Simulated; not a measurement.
# C₃H₃FOSe: geometry optimisation

The task: find the minimum of C₃H₃FOSe nearest to the start.

Method: RKS PBE0-D4/def2-SVP; program: unnamed code.

## (1) The starting structure

SMILES `OC1(F)C=C[Se]1`, 9 atoms, charge 0, spin multiplicity 1.

Atoms are counted from 1 here; the program's logs count them from 0.

Bond lengths: O1–C2 1.353 Å, O1–H7 0.979 Å, C2–F3 1.371 Å, C2–C4 1.504 Å, C2–Se6 2.142 Å, C4–C5 1.350 Å, C4–H8 1.100 Å, C5–Se6 1.915 Å, C5–H9 1.100 Å. Angles: C2–O1–H7 108.4°, O1–C2–F3 110.7°, O1–C2–C4 114.5°, O1–C2–Se6 117.1°, F3–C2–C4 115.5°, F3–C2–Se6 109.4°, C4–C2–Se6 88.0°, C2–C4–C5 102.9°, C2–C4–H8 125.8°, C5–C4–H8 131.3°, C4–C5–Se6 102.6°, C4–C5–H9 131.0°, Se6–C5–H9 126.3°, C2–Se6–C5 66.5°.

Geometry (Å):

| atom | x (Å) | y (Å) | z (Å) |
| --- | --- | --- | --- |
| O1 | 1.4619 | -1.0165 | -0.2122 |
| C2 | 0.4891 | -0.1240 | -0.5078 |
| F3 | 0.4292 | 0.0981 | -1.8595 |
| C4 | -0.8298 | -0.3935 | 0.1633 |
| C5 | -1.0143 | 0.7099 | 0.9184 |
| Se6 | 0.5414 | 1.7543 | 0.5207 |
| H7 | 2.2754 | -0.7582 | -0.6916 |
| H8 | -1.4380 | -1.3028 | 0.0454 |
| H9 | -1.8266 | 0.9865 | 1.6061 |

## (2) Relaxation

Contents of input.yaml:

```yaml
crystal:
  periodic: [false, false, false]
  atoms:
    - { symbol: O, position_ang: [1.461948, -1.016516, -0.212181] }
    - { symbol: C, position_ang: [0.489129, -0.123969, -0.50778] }
    - { symbol: F, position_ang: [0.42916, 0.098115, -1.85946] }
    - { symbol: C, position_ang: [-0.829756, -0.393539, 0.163269] }
    - { symbol: C, position_ang: [-1.014262, 0.709891, 0.91845] }
    - { symbol: Se, position_ang: [0.541407, 1.754314, 0.520718] }
    - { symbol: H, position_ang: [2.275351, -0.758232, -0.691646] }
    - { symbol: H, position_ang: [-1.438011, -1.302846, 0.045433] }
    - { symbol: H, position_ang: [-1.826565, 0.986482, 1.606097] }
basis:
  gaussian: { orbitals: def2-SVP }
hamiltonian:
  xc: pbe0
  dispersion: d4
output:
  forces: true
relax:
  f_tol: 0.003
  max_steps: 120
```

Command:

```console
dft run input.yaml --threads 1 --pin off --max-ram 2560MiB --backend cpu --events-out ev --progress --plain --runs-dir out
```

Standard output, cut to the lines that bear on the results:

```text
Warning: RAYON_NUM_THREADS=1 ignored (pool sized by the plan → 1); use --threads N
[...]
Functional definition: PBE0
[...]
1273 factors; integrals over basis functions are off by at most 2.6e-4 eV
[...]
mean field -73241.58466218 eV, -2691.5785914061 hartree, gradient 3.9e-5 eV, S^2 0.000000; 0 other end points of the search recorded, 0 dependent functions left out
[...]
reference -73241.58468347 eV, -2691.5785921884 hartree; 36, 36 occupied and 81, 81 virtual orbitals, 1273 factors
relax step   1: F+E_penalty+E_count = -73241.78150411 eV  Δ(F+E_penalty+E_count) = +0.000e0 eV  max|allowed force component| = 7.598e-1 eV/Å  Δτ_max = 0.0000 Å  (30 SCF iters, accepted)
[...]
relax step   7: F+E_penalty+E_count = -73241.82277783 eV  Δ(F+E_penalty+E_count) = -1.217e-5 eV  max|allowed force component| = 6.378e-3 eV/Å  Δτ_max = 0.0022 Å  (23 SCF iters, accepted)
[...]
relax step   8: F+E_penalty+E_count = -73241.82278088 eV  Δ(F+E_penalty+E_count) = -3.045e-6 eV  max|allowed force component| = 1.685e-3 eV/Å  Δτ_max = 0.0003 Å  (22 SCF iters, accepted)
1273 factors; integrals over basis functions are off by at most 2.4e-4 eV
[...]
mean field -73241.62528710 eV, -2691.5800843441 hartree, gradient 2.2e-5 eV, S^2 0.000000; 1 other end points of the search recorded, 0 dependent functions left out
[...]
reference -73241.62530823 eV, -2691.5800851208 hartree; 36, 36 occupied and 81, 81 virtual orbitals, 1273 factors
Total energy: -73241.82280201 eV, -2691.5873428834 hartree
Atom 0 at     1.446390    -1.003770    -0.220809 Å, force    -0.001259     0.001621    -0.001106 eV/Å
Atom 1 at     0.483826    -0.110500    -0.508905 Å, force     0.000795    -0.001685     0.001403 eV/Å
Atom 2 at     0.413908     0.093394    -1.846575 Å, force    -0.000571    -0.000275     0.000562 eV/Å
Atom 3 at    -0.829341    -0.388680     0.159773 Å, force     0.000255    -0.000061    -0.001662 eV/Å
Atom 4 at    -1.006906     0.699466     0.915299 Å, force     0.000289     0.001015    -0.000110 eV/Å
Atom 5 at     0.552599     1.711459     0.490797 Å, force     0.000426     0.000608     0.000170 eV/Å
Atom 6 at     2.268847    -0.733735    -0.650681 Å, force     0.000576    -0.000382     0.000192 eV/Å
Atom 7 at    -1.435358    -1.289858     0.038019 Å, force    -0.000156    -0.000115     0.000424 eV/Å
Atom 8 at    -1.805565     0.975924     1.605983 Å, force    -0.000354    -0.000725     0.000126 eV/Å
Dipole moment:     0.051041    -0.126390     0.054356 e Å
```

It took 57 s on 1 thread of Arm Neoverse V2, shared host; peak memory 0.3 GiB.

Energy and force along the way:

| step | energy from step 1 (eV) | largest force component (eV/Å) |
| --- | --- | --- |
| 1 | 0.0000 | 0.7598 |
| 2 | -0.0370 | 0.2499 |
| 3 | -0.0406 | 0.0356 |
| 4 | -0.0409 | 0.0292 |
| 5 | -0.0412 | 0.0159 |
| 6 | -0.0413 | 0.0227 |
| 7 | -0.0413 | 0.0064 |
| 8 | -0.0413 | 0.0017 |

Bonds that changed most:

| bond | before (Å) | after (Å) | change (Å) |
| --- | --- | --- | --- |
| C2–Se6 | 2.142 | 2.079 | -0.063 |
| C2–F3 | 1.371 | 1.355 | -0.016 |
| C4–C5 | 1.350 | 1.337 | -0.013 |
| O1–H7 | 0.979 | 0.967 | -0.012 |
| C5–Se6 | 1.915 | 1.907 | -0.009 |
| O1–C2 | 1.353 | 1.344 | -0.009 |
| C5–H9 | 1.100 | 1.091 | -0.008 |
| C4–H8 | 1.100 | 1.093 | -0.008 |

## (3) Summary of results

| quantity | value |
| --- | --- |
| energy gained | 0.0413 eV |
| root mean square move | 0.028 Å |
| dipole moment | 0.70 D |

In words: Bond lengths: O1–C2 1.344 Å, O1–H7 0.967 Å, C2–F3 1.355 Å, C2–C4 1.500 Å, C2–Se6 2.079 Å, C4–C5 1.337 Å, C4–H8 1.093 Å, C5–Se6 1.907 Å, C5–H9 1.091 Å. Angles: C2–O1–H7 109.2°, O1–C2–F3 110.4°, O1–C2–C4 114.1°, O1–C2–Se6 117.1°, F3–C2–C4 115.0°, F3–C2–Se6 110.2°, C4–C2–Se6 88.7°, C2–C4–C5 102.6°, C2–C4–H8 126.1°, C5–C4–H8 131.4°, C4–C5–Se6 101.4°, C4–C5–H9 131.4°, Se6–C5–H9 127.2°, C2–Se6–C5 67.4°. No frequencies were computed here.
